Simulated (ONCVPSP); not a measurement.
# An ONCV potential for scandium, from input to tests

Aim: build the potential from the settings below, then test how well it stands in for the atom: other configurations, scattering, ghost states and the plane-wave cutoff that it needs.

The numbers are computed with ONCVPSP 4.0.1 (PBE, scalar-relativistic, spin-unpolarised reference atom).

## Step 1: Starting point

The settings as typed:

```json
{
 "element": "scandium (Sc, Z = 21)",
 "type": "optimised norm-conserving Vanderbilt (ONCV)",
 "frozen core": "[Ar]",
 "valence charge": "3",
 "reference configuration": "3d1 4s2",
 "partial waves": "4s: rc 3.20 bohr, ncon 4, nbas 7, qcut 2.3 1/bohr, 2 projectors, debl 1.6 Ha; p scattering state at 0.37 Ha: rc 3.05 bohr, ncon 4, nbas 7, qcut 3 1/bohr, 1 projector; 3d: rc 1.40 bohr, ncon 4, nbas 8, qcut 8.1 1/bohr, 2 projectors, debl 2.5 Ha; f scattering state at 0.43 Ha: rc 2.90 bohr, ncon 4, nbas 7, qcut 3.5 1/bohr, 1 projector",
 "local potential": "polynomial inside 1.40 bohr (lpopt 5, dvloc0 1 Ha)",
 "core correction": "not asked for"
}
```

The nodes and maxima of the atom's own shells, from an earlier all-electron run, set the scale for the radii.

All-electron outer shells of the reference configuration (PBE, scalar-relativistic, ld1.x):

```tsv
shell	level (eV)	outermost node (bohr)	outermost maximum (bohr)
3p	-33.63	0.39	0.97
4s	-4.18	1.33	3.14
3d	-3.23	–	1.10
4p	-1.47	1.49	4.03
```

## Step 2: Generation

Input file Sc.dat:

```
# ATOM AND REFERENCE CONFIGURATION
# atsym  z   nc   nv     iexc    psfile
  Sc 21.00    5    2        4      upf
#
#   n    l    f
    1    0    2.00
    2    0    2.00
    2    1    6.00
    3    0    2.00
    3    1    6.00
    3    2    1.00
    4    0    2.00
#
# PSEUDOPOTENTIAL AND OPTIMIZATION
# lmax
    3
#
#   l,   rc,      ep,       ncon, nbas, qcut
    0    3.20    0.00    4    7    2.30
    1    3.05    0.37    4    7    3.00
    2    1.40    0.00    4    8    8.10
    3    2.90    0.43    4    7    3.50
#
# LOCAL POTENTIAL
# lloc, lpopt,  rc(5),   dvloc0
    4    5    1.40    1.00
#
# VANDERBILT-KLEINMAN-BYLANDER PROJECTORs
# l, nproj, debl
    0    2    1.60
    1    1    2.30
    2    2    2.50
    3    1    2.30
#
# MODEL CORE CHARGE
# icmod, fcfact, rcfact
    0    0.00    0.00
#
# LOG DERIVATIVE ANALYSIS
# epsh1, epsh2, depsh
   -2.00    5.00    0.02
#
# OUTPUT GRID
# rlmax, drl
    6.00    0.01
#
# TEST CONFIGURATIONS
# ncnf
    4
# nvcnf
#   n    l    f
    2
    3    2    1.00
    4    0    1.00
#
    2
    3    2    1.00
    4    0    0.00
#
    2
    3    2    1.00
    4    0    1.50
#
    2
    3    2    0.00
    4    0    2.00
#
```

Command:

```sh
$ oncvpsp.x < Sc.dat > Sc.out
```

What the program wrote to Sc.out (without the consistency checks and plot data):

```text
ONCVPSP  (Optimized Norm-Conservinng Vanderbilt PSeudopotential)
scalar-relativistic version 4.0.1

#   n    l    f        energy (Ha)
    1    0    2.00    -1.6159673E+02
    2    0    2.00    -1.7431266E+01
    2    1    6.00    -1.4268282E+01
    3    0    2.00    -2.0226482E+00
    3    1    6.00    -1.2356802E+00
    3    2    1.00    -1.1882432E-01
    4    0    2.00    -1.5372740E-01

Reference configufation results
  iterations    25
  all-electron total energy (Ha)   -7.64056381D+02

Begin loop to  construct optimized pseudo wave functions
and semi-local pseudopoentials for all angular momenta

   Wellstate for l =  0  n =  6
     eigenvalue =   1.4463
     asymptotic potential =   1.9463
     half-point radius =  5.2797

Calculating optimized projector #   1

 for l=   0

    Fraction of norm inside rc  0.394506
    Optimizing pswf for qcut=   2.30 a_B^-1,  ecut=   2.65 Ha
    Residual kinetic energy error=  2.53D-04 Ha

    Energy error per electron        Cutoff
         Ha          eV             Ha
         0.01000     0.27211        1.20
         0.00100     0.02721        2.18
         0.00010     0.00272        4.49
         0.00001     0.00027       10.52

Calculating optimized projector #   2

 for l=   0

    Fraction of norm inside rc  0.226593
    Optimizing pswf for qcut=   2.30 a_B^-1,  ecut=   2.65 Ha
    Residual kinetic energy error=  7.57D-02 Ha

    Energy error per electron        Cutoff
         Ha          eV             Ha
         0.01000     0.27211        4.63
         0.00100     0.02721       12.64
         0.00010     0.00272       15.74
         0.00001     0.00027       17.83

WARNING wellstate: moderately localized bound state found for n= 4 l=  1
WARNING scattering state with energy  0.05000000
WARNING will be used for the first projector

   Wellstate for l =  1  n =  4
     eigenvalue =   0.0500
     asymptotic potential =   0.5500
     half-point radius =  4.9433

Calculating optimized projector #   1

 for l=   1

    Fraction of norm inside rc  0.361309
    Optimizing pswf for qcut=   2.99 a_B^-1,  ecut=   4.48 Ha
    Residual kinetic energy error=  1.48D-05 Ha

    Energy error per electron        Cutoff
         Ha          eV             Ha
         0.01000     0.27211        0.97
         0.00100     0.02721        2.06
         0.00010     0.00272        2.66
         0.00001     0.00027        9.86

   Wellstate for l =  2  n =  5
     eigenvalue =   2.3812
     asymptotic potential =   2.8812
     half-point radius =  3.3397

Calculating optimized projector #   1

 for l=   2

    Fraction of norm inside rc  0.421621
    Optimizing pswf for qcut=   8.10 a_B^-1,  ecut=  32.79 Ha
    Residual kinetic energy error=  8.98D-04 Ha

    Energy error per electron        Cutoff
         Ha          eV             Ha
         0.01000     0.27211       25.78
         0.00100     0.02721       32.48
         0.00010     0.00272      106.70
         0.00001     0.00027      127.40

Calculating optimized projector #   2

 for l=   2

    Fraction of norm inside rc  0.098058
    Optimizing pswf for qcut=   8.10 a_B^-1,  ecut=  32.79 Ha
    Residual kinetic energy error=  3.87D-03 Ha

    Energy error per electron        Cutoff
         Ha          eV             Ha
         0.01000     0.27211       29.59
         0.00100     0.02721       45.70
         0.00010     0.00272      128.25
         0.00001     0.00027      153.30

   Wellstate for l =  3  n =  4
     eigenvalue =   0.4300
     asymptotic potential =   0.9300
     half-point radius =  5.8315

Calculating optimized projector #   1

 for l=   3

    Fraction of norm inside rc  0.120730
    Optimizing pswf for qcut=   3.50 a_B^-1,  ecut=   6.13 Ha
    Residual kinetic energy error=  1.28D-04 Ha

    Energy error per electron        Cutoff
         Ha          eV             Ha
         0.01000     0.27211        1.84
         0.00100     0.02721        4.27
         0.00010     0.00272        6.62
         0.00001     0.00027       19.69

Construct Vanderbilt / Kleinmman-Bylander projectors

B matrix Hermiticity error, ll=   0
   1   2   -4.0316E-05

  Orthonormal projector coefficients  4.4750E+00  5.1075E-01

B matrix Hermiticity error, ll=   2
   1   2   -1.4087E-04

  Orthonormal projector coefficients -7.5446E+00 -2.6544E+00

Pseudoatom total energy   -1.587348

Diagnostic tests using Vanderbilt-Kleinman-Bylander pseudopotentials
  1 or more projectors used as specified by nproj input data

   l    rcore       rmatch      e in        delta e   norm test  slope test

   0   3.2001081   3.2972703  -0.1537274  -0.0000003   0.9999865   0.9999950
   0   3.2001081   3.2972703   1.4462726   0.0000121   1.0000596   1.0000596

   1   3.0505687   3.1431905   0.0500000   0.0000007   1.0000007   1.0000007

   2   1.4016620   1.4442195  -0.1188243   0.0000042   1.0000444   1.0000379
   2   1.4016620   1.4442195   2.3811757   0.0000194   1.0001928   1.0001928

   3   2.9080171   2.9963108   0.4300000   0.0000044   1.0000017   1.0000017

 Testing for bound ghosts
   n   l    E NL Schr. Eq   E Basis Diag.   E Cutoff

   1   0       -0.153728       -0.152662     18.23

       1                       -0.044335     16.38  WARNING - GHOST(-)

   3   2       -0.118820       -0.092393    174.92

 Testing for highly-localized positive-energy ghosts
       l    <radius>/rc     E Basis Diag.   E Cutoff

       0        0.216470        0.013247     18.23  WARNING - GHOST(+)

       1        0.615590        0.267304     16.38  WARNING - GHOST(+)

Test configuration 0

   n   l     f        eae           eps        diff
   1   0  2.0000 -161.59672778
   2   0  2.0000  -17.43126625
   2   1  6.0000  -14.26828191
   3   0  2.0000   -2.02264824
   3   1  6.0000   -1.23568018
   3   2  1.0000   -0.11882432   -0.11882013    4.20D-06
   4   0  2.0000   -0.15372740   -0.15372765   -2.55D-07

    Total energies and differences
      AE_ref= -7.64056381D+02  AE_tst= -7.64056381D+02  dif=  0.00D+00
      PS_ref= -1.58734818D+00  PS_tst= -1.58734818D+00  dif=  2.89D-15
      PSP excitation error= -2.89D-15

Test configuration 1

psatom: WARNING lschvkbb convergence error n,l,iter=   1   0  43
ea(ii),et,emin,emax -3.106272E-01 -3.159692E-01 -3.159692E-01 -3.159692E-01
run_config: WARNING for fully non-local PS atom, stg. 1
 WARNING no output for configuration 2

Test configuration 2

psatom: WARNING lschvkbb convergence error n,l,iter=   1   0  23
ea(ii),et,emin,emax -3.070929E-01 -3.167632E-01 -3.167632E-01 -3.167632E-01
run_config: WARNING for fully non-local PS atom, stg. 1
 WARNING no output for configuration 3

Test configuration 3

   n   l     f        eae           eps        diff
   1   0  2.0000 -161.72020870
   2   0  2.0000  -17.55280056
   2   1  6.0000  -14.38998666
   3   0  2.0000   -2.14438724
   3   1  6.0000   -1.35748224
   3   2  1.0000   -0.23648161   -0.23662611   -1.45D-04
   4   0  1.5000   -0.25241518   -0.25229777    1.17D-04

    Total energies and differences
      AE_ref= -7.64056381D+02  AE_tst= -7.63955161D+02  dif=  1.01D-01
      PS_ref= -1.58734818D+00  PS_tst= -1.48613257D+00  dif=  1.01D-01
      PSP excitation error=  4.20D-06

Test configuration 4

psatom: WARNING lschvkbb convergence error n,l,iter=   1   0  26
ea(ii),et,emin,emax -2.610798E-01 -2.666332E-01 -2.666332E-01 -2.666332E-01
run_config: WARNING for fully non-local PS atom, stg. 1
 WARNING no output for configuration 5
```

Wall time 2.6 s (1 thread of Intel Xeon 6975P-C, shared host).

The projector energies used in the p channel were 0.050 Ha; the program set a typed value aside.

All-electron and pseudo partial waves u(r) = r·R(r), from the program's wave files:

```tsv
r (bohr)	4s AE	4s PS	3d AE	3d PS
0.160	0.1088	0.0079	0.0693	0.0175
0.320	0.1024	0.0178	0.2523	0.1235
0.480	-0.0775	0.0315	0.4358	0.3273
0.640	-0.2121	0.0501	0.5734	0.5486
0.800	-0.2531	0.0742	0.6605	0.7034
0.960	-0.2173	0.1038	0.7027	0.7547
1.120	-0.1349	0.1386	0.7121	0.7316
1.280	-0.0314	0.1783	0.6999	0.7009
1.440	0.0761	0.2222	0.6746	0.6746
1.600	0.1777	0.2696	0.6421	0.6421
1.760	0.2683	0.3193	0.6063	0.6063
1.920	0.3458	0.3695	0.5695	0.5695
2.080	0.4101	0.4179	0.5333	0.5333
2.240	0.4616	0.4622	0.4985	0.4984
2.400	0.5016	0.5001	0.4656	0.4655
2.560	0.5315	0.5302	0.4348	0.4348
2.720	0.5524	0.5518	0.4061	0.4061
2.880	0.5654	0.5653	0.3794	0.3793
3.040	0.5714	0.5714	0.3543	0.3542
3.200	0.5714	0.5715	0.3307	0.3307
3.360	0.5663	0.5663	0.3085	0.3085
3.520	0.5568	0.5568	0.2876	0.2876
3.680	0.5437	0.5438	0.2679	0.2679
3.840	0.5278	0.5278	0.2494	0.2494
4.000	0.5097	0.5097	0.2319	0.2319
4.160	0.4898	0.4898	0.2155	0.2155
```

## Step 3: The configuration tests of the same run

3 tests gave no usable energy difference (3d1 4s1; 3d1 4s0; 3d0 4s2).

Excitation and ionisation energies from 3d1 4s2, with the error of the potential.

```csv
valence configuration,charge,ΔE all-electron (eV),error AE − PS (meV)
3d1 4s1.5,+0.5,2.754,+0.1
```

## Step 4: Does it scatter like the atom?

Taken from the files of the generation run. The phase is arctan(r·R′/R) of the radial function R, unwrapped, with energies in Ha. A pole is an energy at which the radial function vanishes at the test radius. The pseudo phase is shifted by a multiple of π to meet the all-electron one at the reference energy. Levels narrower than the energy grid can be missing from the poles. The last column is the largest difference on the grid between −0.5 and +0.5 Ha.

```tsv
channel	radius (bohr)	reference (Ha)	poles AE	poles PS	window around the reference with phases within 0.05 rad (Ha)	largest difference near zero (rad)
s	3.24	-0.15	0.51, 3.20	0.00, 0.51, 3.05	below 0.0	3.140
p	3.09	0.05	-1.22, 1.01, 4.02	0.25, 1.16, 4.00	-1.0 to 0.2	3.035
d	1.42	-0.12	1.43	1.43	the whole range	0.000
f	2.94	0.43	1.73, 4.33	1.77, 3.28	below 2.3	0.000
```

Phases (rad) along the scan:

```tsv
E (Ha)	s AE	s PS	d AE	d PS
-1.98	1.389	1.366	0.922	0.922
-1.62	1.337	1.333	0.775	0.775
-1.26	1.281	1.278	0.531	0.532
-0.90	1.173	1.169	0.122	0.122
-0.54	0.828	0.822	-0.427	-0.427
-0.18	-0.751	-0.751	-0.883	-0.883
0.18	-1.404	-4.542	-1.164	-1.164
0.54	-1.584	-4.724	-1.335	-1.335
0.90	-1.718	-4.859	-1.450	-1.450
1.26	-1.981	-5.122	-1.536	-1.536
1.62	-3.580	-6.722	-1.607	-1.607
1.98	-4.424	-7.568	-1.672	-1.672
2.34	-4.580	-7.726	-1.737	-1.737
2.70	-4.650	-7.800	-1.809	-1.809
3.06	-4.697	-7.855	-1.898	-1.897
3.42	-4.736	-7.920	-2.018	-2.017
3.78	-4.779	-8.093	-2.200	-2.196
4.14	-4.842	-10.554	-2.503	-2.494
4.50	-4.984	-10.889	-2.996	-2.974
4.86	-5.904	-10.957	-3.554	-3.525
```

## Step 5: Convergence and ghost test

Read off the output, the cutoffs (Ha) at which the residual kinetic energy of the hardest occupied pseudo-wave falls to 1 and 0.1 mHa per electron: 32 Ha and 107 Ha.

The program's own ghost test: no bound ghost flagged but for a GHOST(-) flag that falls on a real empty level of the atom; GHOST(+) flagged for s at 0.36 eV, p at 7.3 eV.

Cutoff (Ha) at which the first wave of each channel reaches a given error (Ha per electron):

```tsv
error	s	p	d	f
1.0e-02	1.2	1.0	25.8	1.8
3.2e-03	1.7	1.5	29.1	3.0
1.0e-03	2.2	2.1	32.5	4.3
3.2e-04	2.7	2.4	54.5	5.3
1.0e-04	4.5	2.7	106.7	6.6
3.2e-05	8.7	3.0	118.6	11.7
1.0e-05	10.5	9.9	127.4	19.7
```

## Step 6: Summary of results

| quantity | value |
| --- | --- |
| cutoffs for 1 and 0.1 mHa per electron, occupied waves | 32 Ha and 107 Ha |
| bound ghosts | none found |
| GHOST(+) flags | s at 0 eV, p at 7 eV |
| largest test error (AE − PS) | +0.1 meV, for 3d1 4s1.5 (3 tests unsolved) |
| largest phase difference near zero energy, channels read | 3.140 rad |
| projector energies reset by the program | p: 0.050 Ha |

By total energies transferability is very good where solved: the largest error is 0.1 meV on 2.8 eV, for 3d1 4s1.5. Of the tests 3 gave no usable energy difference, which is a warning in itself. It counts as of middling hardness, with 32 Ha needed at the looser tolerance. The tighter tolerance needs 107 Ha, and converged work needs a cutoff nearer that. At the looser tolerance the 3d wave is the slowest; 4s needs 2 Ha. No bound ghost shows below the valence levels. Of the channels read, s scatters worst near zero energy, by up to 3.14 rad. A step near π is an extra or missing state, not a misfit of shape. The pseudo curves have poles with no partner nearby in the atom's: s at 0.00 Ha, p at 0.25 Ha. At positive energy that is a spurious or a displaced resonance. The program also flags highly localised states, GHOST(+) (s, p). These are tests on the free atom; a crystal test is still owed.
